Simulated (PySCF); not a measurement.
**Ra(OCH3)2: forces at shaken geometries**

How stiff is Ra(OCH3)2? Its atoms are displaced at random by several amounts. The structure is generated, not taken from experiment.

Method: PBE, Ra CRENBL with ECP78, O def2-SVP, C def2-SVP, H def2-SVP; scalar-relativistic core potentials, no spin–orbit coupling; program: PySCF 2.14.0.

3 further runs of the same task are left out: 2 for a known fault of the program, 1 that didn't finish.

**1. The starting structure**

11 atoms, charge 0, spin multiplicity 1.

Bond lengths: Ra1–O2 2.434 Å, Ra1–O7 2.434 Å, O2–C3 1.380 Å, C3–H4 1.126 Å, C3–H5 1.126 Å, C3–H6 1.126 Å, O7–C8 1.380 Å, C8–H9 1.126 Å, C8–H10 1.126 Å, C8–H11 1.126 Å. Angles: O2–Ra1–O7 180.0°, Ra1–O2–C3 180.0°, O2–C3–H4 113.7°, O2–C3–H5 113.7°, O2–C3–H6 113.7°, H4–C3–H5 104.9°, H4–C3–H6 104.9°, H5–C3–H6 104.9°, Ra1–O7–C8 180.0°, O7–C8–H9 113.7°, O7–C8–H10 113.7°, O7–C8–H11 113.7°, H9–C8–H10 104.9°, H9–C8–H11 104.9°, H10–C8–H11 104.9°.

Coordinates:

```xyz
11

Ra    0.0000    0.0000    0.0000
O     0.0000    0.0000    2.4342
C     0.0000    0.0000    3.8142
H    -1.0027   -0.2410    4.2667
H     0.7100   -0.7479    4.2667
H     0.2926    0.9888    4.2667
O     0.0000    0.0000   -2.4342
C     0.0000    0.0000   -3.8142
H    -1.0027    0.2410   -4.2667
H     0.7100    0.7478   -4.2667
H     0.2926   -0.9888   -4.2667
```

Formal oxidation states: Ra +2. An earlier session relaxed this geometry at PBE, Ra CRENBL with ECP78, O def2-SVP, C def2-SVP, H def2-SVP (singlet, point group D3).

Its energy there is -253.959583 Eh.

**2. Atoms moved at random, σ = 0.03 Å**

Contents of run.py (the lines that set the calculation):

```python
mol = gto.M(atom='''
Ra    -0.01322    -0.02495     0.01171
O     -0.00280     0.01052     2.45180
C     -0.03371    -0.02133     3.81568
H     -0.97325    -0.21437     4.24331
H      0.74453    -0.78145     4.25822
H      0.31469     0.99563     4.25108
O     -0.03738    -0.01157    -2.40638
C      0.00944     0.02864    -3.83649
H     -1.02014     0.25047    -4.26702
H      0.73925     0.76546    -4.26002
H      0.27259    -0.99706    -4.26187''',
    basis={'Ra': 'CRENBL', 'O': 'def2-SVP', 'C': 'def2-SVP', 'H': 'def2-SVP'},
    ecp={'Ra': 'CRENBL'},
    charge=0, spin=0)
mf = dft.RKS(mol, xc='PBE')
mf.grids.atom_grid = (50, 194)
mf = mf.density_fit()  # fitting sets: Ra AutoAux, O def2-universal-JKFIT, C def2-universal-JKFIT, H def2-universal-JKFIT
mf.conv_tol = 1e-08; mf.max_cycle = 55
mf.kernel(dm0)  # dm0: the density of the relaxed state
```

The run is started by

```
OMP_NUM_THREADS=2 python run.py
```

What it wrote:

```text
init E= -253.928983318271
  HOMO = -0.151688779187849  LUMO = -0.0842397918813731  gap/eV = 1.83538
cycle= 1 E= -253.949224958787  delta_E= -0.0202  |g|= 0.0888  |ddm|= 0.291
  HOMO = -0.128300758905373  LUMO = -0.0786245558328496  gap/eV = 1.35176
cycle= 2 E= -253.937889475656  delta_E= 0.0113  |g|= 0.241  |ddm|= 0.38
  HOMO = -0.143564793599421  LUMO = -0.07885021133648  gap/eV = 1.76097
cycle= 3 E= -253.95099003432  delta_E= -0.0131  |g|= 0.0363  |ddm|= 0.293
  HOMO = -0.144752906273967  LUMO = -0.0789928218278391  gap/eV = 1.78942
cycle= 4 E= -253.951243195963  delta_E= -0.000253  |g|= 0.0109  |ddm|= 0.0397
  HOMO = -0.144167089535228  LUMO = -0.0791109444513438  gap/eV = 1.77027
cycle= 5 E= -253.951269159703  delta_E= -2.6e-05  |g|= 0.00361  |ddm|= 0.0144
  HOMO = -0.144518189873105  LUMO = -0.079141584841846  gap/eV = 1.77899
cycle= 6 E= -253.951271606453  delta_E= -2.45e-06  |g|= 0.00107  |ddm|= 0.00498
  HOMO = -0.144457231213583  LUMO = -0.0791520243562687  gap/eV = 1.77705
cycle= 7 E= -253.951271880106  delta_E= -2.74e-07  |g|= 0.000144  |ddm|= 0.00129
  HOMO = -0.144459302037527  LUMO = -0.0791499446632784  gap/eV = 1.77716
cycle= 8 E= -253.95127188496  delta_E= -4.85e-09  |g|= 3.75e-05  |ddm|= 0.000218
  HOMO = -0.144464358028824  LUMO = -0.0791502188716393  gap/eV = 1.77729
Extra cycle  E= -253.951271883591  delta_E= 1.37e-09  |g|= 8.63e-05  |ddm|= 0.000164
converged SCF energy = -253.951271883591
```

It took 4.1 s on 2 threads of Arm Neoverse V2, shared host.

Read off: E = -253.951272 Eh (+0.226 eV from the relaxed state), HOMO -3.93 eV, LUMO -2.15 eV, Mulliken charge on Ra1 +1.06 e, largest force component 3.798 eV/Å. 

```tsv
atom	Fx	Fy	Fz (eV/Å)
Ra1	0.001	-0.009	0.097
O2	-0.295	-0.208	-0.723
C3	3.798	0.938	-0.151
H4	-2.265	-0.625	1.047
H5	-0.929	0.623	-0.202
H6	-0.317	-0.730	0.014
O7	0.255	0.250	-1.491
C8	-0.744	-0.910	1.264
H9	0.523	0.103	0.018
H10	-0.056	0.011	0.061
H11	0.028	0.558	0.066
```

**3. Atoms moved at random, σ = 0.15 Å**

Contents of run.py (the lines that set the calculation):

```python
mol = gto.M(atom='''
Ra    -0.11264     0.02585     0.00550
O     -0.04696     0.20235     2.45036
C      0.11689    -0.04113     3.75021
H     -0.64099     0.00323     4.38739
H      0.67854    -0.72152     4.31003
H      0.30964     1.04762     4.08144
O      0.02691    -0.28995    -2.60012
C     -0.00480    -0.06167    -3.83019
H     -1.18259     0.21864    -4.39016
H      0.64494     0.65633    -3.92748
H      0.21106    -1.03974    -4.23697''',
    basis={'Ra': 'CRENBL', 'O': 'def2-SVP', 'C': 'def2-SVP', 'H': 'def2-SVP'},
    ecp={'Ra': 'CRENBL'},
    charge=0, spin=0)
mf = dft.RKS(mol, xc='PBE')
mf.grids.atom_grid = (50, 194)
mf = mf.density_fit()  # fitting sets: Ra AutoAux, O def2-universal-JKFIT, C def2-universal-JKFIT, H def2-universal-JKFIT
mf.conv_tol = 1e-08; mf.max_cycle = 55
mf.kernel(dm0)  # dm0: the density of the relaxed state
```

The run is started by

```
OMP_NUM_THREADS=2 python run.py
```

What it wrote:

```text
init E= -253.936506733836
  HOMO = -0.157616196620446  LUMO = -0.105116358877591  gap/eV = 1.42859
cycle= 1 E= -253.824499870872  delta_E= 0.112  |g|= 0.155  |ddm|= 1.36
  HOMO = -0.105266098819103  LUMO = -0.0916321151914019  gap/eV = 0.37100
cycle= 2 E= -253.816808051596  delta_E= 0.00769  |g|= 0.24  |ddm|= 0.747
  HOMO = -0.131201100056075  LUMO = -0.0887770161949675  gap/eV = 1.15442
cycle= 3 E= -253.829214403434  delta_E= -0.0124  |g|= 0.118  |ddm|= 0.594
  HOMO = -0.122772945188016  LUMO = -0.0881105323597531  gap/eV = 0.94321
cycle= 4 E= -253.832289793002  delta_E= -0.00308  |g|= 0.0183  |ddm|= 0.169
  HOMO = -0.123943095043029  LUMO = -0.0886102752701028  gap/eV = 0.96145
cycle= 5 E= -253.832349154923  delta_E= -5.94e-05  |g|= 0.00987  |ddm|= 0.0358
  HOMO = -0.123351883540754  LUMO = -0.0887641371055139  gap/eV = 0.94118
cycle= 6 E= -253.832368514327  delta_E= -1.94e-05  |g|= 0.00429  |ddm|= 0.0165
  HOMO = -0.123471139013999  LUMO = -0.0887988876464085  gap/eV = 0.94348
cycle= 7 E= -253.832372232759  delta_E= -3.72e-06  |g|= 0.000744  |ddm|= 0.00519
  HOMO = -0.123469816432814  LUMO = -0.0887641993633714  gap/eV = 0.94439
cycle= 8 E= -253.832372386387  delta_E= -1.54e-07  |g|= 0.000143  |ddm|= 0.00149
  HOMO = -0.123484235634271  LUMO = -0.0887668566586477  gap/eV = 0.94471
cycle= 9 E= -253.83237239125  delta_E= -4.86e-09  |g|= 3.14e-05  |ddm|= 0.000231
  HOMO = -0.123490140022114  LUMO = -0.0887674107320535  gap/eV = 0.94485
Extra cycle  E= -253.832372390578  delta_E= 6.72e-10  |g|= 6.53e-05  |ddm|= 0.00014
converged SCF energy = -253.832372390578
```

Wall time 4.3 s (2 threads of Arm Neoverse V2, shared host).

It gives: E = -253.832372 Eh (+3.462 eV from the relaxed state), HOMO -3.36 eV, LUMO -2.42 eV, Mulliken charge on Ra1 +1.08 e, largest force component 9.582 eV/Å. The gap is small, and the closed shell wasn't tested for a lower spin-broken solution.

```tsv
atom	Fx	Fy	Fz (eV/Å)
Ra1	0.006	-0.082	-0.832
O2	-0.387	-2.101	-3.262
C3	2.078	5.567	-0.798
H4	-5.957	-0.790	2.585
H5	2.680	-2.206	0.101
H6	1.608	-0.586	1.059
O7	-1.168	-0.622	9.582
C8	-5.869	-3.454	-3.915
H9	2.173	-0.121	0.935
H10	4.213	5.078	-2.982
H11	0.623	-0.683	-2.474
```

**4. Atoms moved at random, σ = 0.1 Å**

Contents of run.py (the lines that set the calculation):

```python
mol = gto.M(atom='''
Ra    -0.02501    -0.03789    -0.06387
O      0.04563     0.01965     2.46602
C     -0.12822     0.08972     3.79165
H     -1.26329    -0.31863     4.11231
H      0.72949    -0.77984     4.33558
H      0.25736     0.86736     4.42159
O      0.10859     0.22216    -2.45892
C      0.05199     0.01433    -3.78533
H     -0.93527     0.36577    -4.07203
H      0.84952     0.56202    -4.38095
H      0.30921    -1.00465    -4.36606''',
    basis={'Ra': 'CRENBL', 'O': 'def2-SVP', 'C': 'def2-SVP', 'H': 'def2-SVP'},
    ecp={'Ra': 'CRENBL'},
    charge=0, spin=0)
mf = dft.RKS(mol, xc='PBE')
mf.grids.atom_grid = (50, 194)
mf = mf.density_fit()  # fitting sets: Ra AutoAux, O def2-universal-JKFIT, C def2-universal-JKFIT, H def2-universal-JKFIT
mf.conv_tol = 1e-08; mf.max_cycle = 55
mf.kernel(dm0)  # dm0: the density of the relaxed state
```

The run is started by

```
OMP_NUM_THREADS=2 python run.py
```

What it wrote:

```text
init E= -253.844449158731
  HOMO = -0.187464369913396  LUMO = -0.11102097004304  gap/eV = 2.08013
cycle= 1 E= -253.899336044445  delta_E= -0.0549  |g|= 0.173  |ddm|= 0.953
  HOMO = -0.117558524106425  LUMO = -0.0913396340888148  gap/eV = 0.71345
cycle= 2 E= -253.892732030469  delta_E= 0.0066  |g|= 0.24  |ddm|= 0.653
  HOMO = -0.138645096434287  LUMO = -0.0870421792690372  gap/eV = 1.40419
cycle= 3 E= -253.908275068472  delta_E= -0.0155  |g|= 0.0586  |ddm|= 0.403
  HOMO = -0.134275566293602  LUMO = -0.0860797587479354  gap/eV = 1.31147
cycle= 4 E= -253.909053699149  delta_E= -0.000779  |g|= 0.0313  |ddm|= 0.107
  HOMO = -0.13732791463149  LUMO = -0.0861118690366176  gap/eV = 1.39366
cycle= 5 E= -253.909254906384  delta_E= -0.000201  |g|= 0.00475  |ddm|= 0.041
  HOMO = -0.137264968235869  LUMO = -0.0863612332735357  gap/eV = 1.38516
cycle= 6 E= -253.909259949968  delta_E= -5.04e-06  |g|= 0.00244  |ddm|= 0.00934
  HOMO = -0.137251704830574  LUMO = -0.0863692427813625  gap/eV = 1.38458
cycle= 7 E= -253.909260899679  delta_E= -9.5e-07  |g|= 0.00103  |ddm|= 0.00354
  HOMO = -0.137261576216442  LUMO = -0.0863597263306275  gap/eV = 1.38511
cycle= 8 E= -253.909261125644  delta_E= -2.26e-07  |g|= 0.000207  |ddm|= 0.00148
  HOMO = -0.137264939470887  LUMO = -0.0863580086345053  gap/eV = 1.38525
cycle= 9 E= -253.909261136742  delta_E= -1.11e-08  |g|= 4.27e-05  |ddm|= 0.000281
  HOMO = -0.137264851142671  LUMO = -0.0863589004219563  gap/eV = 1.38522
cycle= 10 E= -253.909261137225  delta_E= -4.83e-10  |g|= 7.9e-06  |ddm|= 6.99e-05
  HOMO = -0.137265094963438  LUMO = -0.0863591188599315  gap/eV = 1.38522
Extra cycle  E= -253.909261137221  delta_E= 3.75e-12  |g|= 8.88e-06  |ddm|= 3.02e-05
converged SCF energy = -253.909261137221
```

Wall time 4.4 s (2 threads of Arm Neoverse V2, shared host).

Read off: E = -253.909261 Eh (+1.369 eV from the relaxed state), HOMO -3.74 eV, LUMO -2.35 eV, Mulliken charge on Ra1 +1.11 e, largest force component 5.478 eV/Å. 

```tsv
atom	Fx	Fy	Fz (eV/Å)
Ra1	0.061	-0.008	0.801
O2	-0.121	1.131	-1.363
C3	0.036	-5.478	1.079
H4	2.282	1.108	-0.043
H5	-2.095	1.217	-0.635
H6	-0.149	2.051	0.317
O7	0.745	-0.972	1.476
C8	1.282	-0.163	-2.071
H9	-0.821	0.044	-1.392
H10	-0.372	0.657	0.186
H11	-0.850	0.413	1.645
```

**5. Results**

| σ (Å) | energy rise (eV) | harmonic estimate −½ F·u (eV) | largest force component (eV/Å) |
| --- | --- | --- | --- |
| 0.03 | 0.226 | 0.231 | 3.80 |
| 0.15 | 3.462 | 3.130 | 9.58 |
| 0.1 | 1.369 | 1.229 | 5.48 |

Every displacement raises the energy. For a harmonic well the rise equals −½ F·u; the two differ by at most 10 % here (a move with σ = 0.1 Å), from anharmonicity, the grid and the small forces left at the relaxed point. These are double-zeta-type bases without diffuse functions. Spin–orbit coupling is left out.
